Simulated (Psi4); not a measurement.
**BNH3F3 (SMILES [NH3+][B-](F)(F)F): HSE06/cc-pVDZ**

Aim: the vertical singlet–triplet gap of BNH3F3 at HSE06/cc-pVDZ, from 2 runs. 

The calculation is run with Psi4 1.11.

2 further runs of the same task are left out: 2 set aside as unsound or not needed.

## (1) The system as given

BNH3F3 has 8 atoms, charge 0, and is taken as a singlet. SMILES: `[NH3+][B-](F)(F)F`. The shape is that of a PBE0-D4/def2-TZVP optimisation.

Bond lengths: N1–B2 1.674 Å, B2–F3 1.368 Å, B2–F4 1.368 Å, B2–F5 1.368 Å, N1–H6 1.015 Å, N1–H7 1.015 Å, N1–H8 1.015 Å. Some angles: N1–B2–F3 104.1°, N1–B2–F4 104.1°, N1–B2–F5 104.1°, F3–B2–F4 114.2°, F3–B2–F5 114.2°, F4–B2–F5 114.2°, B2–N1–H6 110.1°, B2–N1–H7 110.1°, B2–N1–H8 110.1°, H6–N1–H7 108.9°.

## (2) A single-point energy at HSE06/cc-pVDZ

File bf3h3n.dat:

```
memory 1.6 GB

molecule mol {
  N
  B 1 R2
  F 2 R3 1 A3
  F 2 R4 3 A4 1 D4
  F 2 R5 3 A5 4 D5
  H 1 R6 2 A6 3 D6
  H 1 R7 6 A7 2 D7
  H 1 R8 6 A8 7 D8

  R2 = 1.673941
  R3 = 1.368133
  A3 = 104.14444
  R4 = 1.368182
  A4 = 114.23755
  D4 = -112.93299
  R5 = 1.368187
  A5 = 114.23723
  D5 = -134.12813
  R6 = 1.015175
  A6 = 110.08688
  D6 = -179.95366
  R7 = 1.015249
  A7 = 108.85079
  D7 = 120.74247
  R8 = 1.015252
  A8 = 108.85351
  D8 = 118.51466
  symmetry c1
  no_reorient
  no_com
}

set {
  reference            rks
  puream               true
  e_convergence        1e-09
  d_convergence        1e-08
  scf_type             pk
  dft_radial_points    99
  dft_spherical_points 590
}

e, wfn = energy("hse06/cc-pVDZ", return_wfn=True)
oeprop(wfn, "MAYER_INDICES", "MULLIKEN_CHARGES", "QUADRUPOLE")
```

Command:

```sh
$ psi4 -n 1 bf3h3n.dat bf3h3n.out
```

bf3h3n.out:

```text
[...]
  Running in c1 symmetry.
[...]
  Nuclear repulsion =  191.439138728924405
[...]
  Multiplicity = 1
[...]
  Nalpha       = 21
  Nbeta        = 21
[...]
    Number of basis functions: 85
[...]
   @RKS iter   1:  -380.60589297709021   -4.54150e-01   8.93848e-03 ADIIS/DIIS
[...]
   @RKS iter   9:  -380.81551841966518   -1.19940e-11   9.49361e-09 DIIS
[...]
    Orbital Energies [Eh]
    ---------------------
    Doubly Occupied:
       1A    -24.714833     2A    -24.714807     3A    -24.714799
       4A    -14.472661     5A     -6.866209     6A     -1.198455
       7A     -1.155334     8A     -1.155307     9A     -0.976797
      10A     -0.570935    11A     -0.570921    12A     -0.556905
      13A     -0.493759    14A     -0.476141    15A     -0.476128
      16A     -0.386748    17A     -0.386745    18A     -0.363991
      19A     -0.363976    20A     -0.353931    21A     -0.341280
[...]
  @RKS Final Energy:  -380.81551841966518
   => Energetics <=
    Nuclear Repulsion Energy =            191.4391387289244051
    One-Electron Energy =                -909.8019793192040652
    Two-Electron Energy =                 371.0555714462851142
    DFT Exchange-Correlation Energy =     -33.5082492756706358
    Empirical Dispersion Energy =           0.0000000000000000
    VV10 Nonlocal Energy =                  0.0000000000000000
    Total Energy =                       -380.8155184196651817
[...]
 Multipole Moments:
 ------------------------------------------------------------------------------------
     Multipole            Electronic (a.u.)      Nuclear  (a.u.)        Total (a.u.)
 ------------------------------------------------------------------------------------
 L = 1.  Multiply by 2.5417464519 to convert [e a0] to [Debye]
 Dipole X            :          0.0000133           -0.0000449           -0.0000316
 Dipole Y            :          0.0000008           -0.0002962           -0.0002955
 Dipole Z            :          4.2929689           -6.7496699           -2.4567010
 Magnitude           :                                                    2.4567011
 L = 2.  Multiply by 1.3450342976 to convert [e a0^2] to [Debye ang]
 Quadrupole XX       :       -110.7796306           89.7242183          -21.0554123
 Quadrupole XY       :          0.0000400           -0.0001065           -0.0000665
[...]
  Mulliken Charges: (a.u.)
   Center  Symbol    Alpha    Beta     Spin     Total
       1     N     3.48689  3.48689  0.00000  0.02622
       2     B     2.41553  2.41553  0.00000  0.16894
       3     F     4.60352  4.60352  0.00000 -0.20703
       4     F     4.60355  4.60355  0.00000 -0.20709
       5     F     4.60355  4.60355  0.00000 -0.20709
       6     H     0.42900  0.42900  0.00000  0.14200
       7     H     0.42899  0.42899  0.00000  0.14203
       8     H     0.42898  0.42898  0.00000  0.14203
   Total alpha = 21.00000, Total beta = 21.00000, Total charge = -0.00000
[...]
```

Run time: 34 s. Hardware: 1 thread of Intel Xeon Platinum 8488C (Sapphire Rapids), shared host; peak memory 0.86 GiB.

## (3) The triplet: energy and forces at UHSE06/cc-pVDZ

File job.inp:

```
memory 1.6 GB

molecule molecule1 {
  0 3
  N
  B 1 1.673941
  F 2 1.368133 1 104.14444
  F 2 1.368182 3 114.23755 1 -112.93299
  F 2 1.368187 3 114.23723 4 -134.12813
  H 1 1.015175 2 110.08688 3 -179.95366
  H 1 1.015249 6 108.85079 2 120.74247
  H 1 1.015252 6 108.85351 7 118.51466
  symmetry c1
  no_reorient
  no_com
}

set reference uks
set puream true
set e_convergence 1e-09
set d_convergence 1e-08
set scf_type pk
set dft_radial_points 99
set dft_spherical_points 590
set maxiter 200

E, wfn = gradient("hse06/cc-pVDZ", return_wfn=True)
oeprop(wfn, "MAYER_INDICES", "DIPOLE", "WIBERG_LOWDIN_INDICES")
print_variables()
```

Command:

```sh
$ psi4 job.inp job.out -n 1
```

job.out, shortened:

```text
[...]
  Running in c1 symmetry.
[...]
  Nuclear repulsion =  191.439138728924405
[...]
  Multiplicity = 3
[...]
  Nalpha       = 22
  Nbeta        = 20
[...]
    Number of basis functions: 85
[...]
   @UKS iter   1:  -380.25718611898822   -1.05443e-01   7.84907e-03 DIIS/ADIIS
[...]
   @UKS iter  15:  -380.48358115333315   -3.63798e-12   7.81116e-09 DIIS
[...]
   @S^2 Observed:                2.005626775E+00
[...]
  @UKS Final Energy:  -380.48358115333315
   => Energetics <=
    Nuclear Repulsion Energy =            191.4391387289244051
    One-Electron Energy =                -906.2139221918608882
    Two-Electron Energy =                 367.6456794717979619
    DFT Exchange-Correlation Energy =     -33.3544771621945912
    Empirical Dispersion Energy =           0.0000000000000000
    VV10 Nonlocal Energy =                  0.0000000000000000
    Total Energy =                       -380.4835811533331480
[...]
  -Total Gradient:
     Atom            X                  Y                   Z
    ------   -----------------  -----------------  -----------------
       1        0.000001031129     0.000022839648     0.005049351716
       2        0.000005695145    -0.000017165082    -0.058939205703
       3        0.000006176328    -0.000367959007     0.011527575098
       4        0.000347687627     0.000205329975     0.011526482112
       5       -0.000335001867     0.000217529483     0.011525811668
       6       -0.000047950864    -0.060142646871     0.006451971617
       7        0.052089837832     0.030017232180     0.006435186588
       8       -0.052042961601     0.030098478635     0.006437681614
[...]
 Multipole Moments:
 ------------------------------------------------------------------------------------
     Multipole            Electronic (a.u.)      Nuclear  (a.u.)        Total (a.u.)
 ------------------------------------------------------------------------------------
 L = 1.  Multiply by 2.5417464519 to convert [e a0] to [Debye]
 Dipole X            :          0.0000742           -0.0000449            0.0000294
 Dipole Y            :          0.0006366           -0.0002962            0.0003403
 Dipole Z            :          6.6601342           -6.7496699           -0.0895357
 Magnitude           :                                                    0.0895364
[...]
```

Wall time 72 s (1 thread of Intel Xeon Platinum 8488C (Sapphire Rapids), shared host); peak memory 0.86 GiB.

## (4) Outcome

At HSE06/cc-pVDZ:

```
                                        quantity          value
                           singlet: total energy  -380.81552 Eh
                          singlet: dipole moment         6.24 D
                            singlet: HOMO energy       -9.29 eV
                            singlet: LUMO energy        0.14 eV
                          singlet: HOMO–LUMO gap        9.43 eV
                           triplet: total energy  -380.48358 Eh
                          triplet: dipole moment         0.23 D
     triplet: HOMO energy (highest over α and β)       -1.42 eV
                                   triplet: ⟨S²⟩          2.006
               triplet: largest force on an atom     3.110 eV/Å
vertical energy of the triplet above the singlet       9.032 eV
```

What this shows: At this shape the triplet lies 9.03 eV (208 kcal/mol) above the singlet.
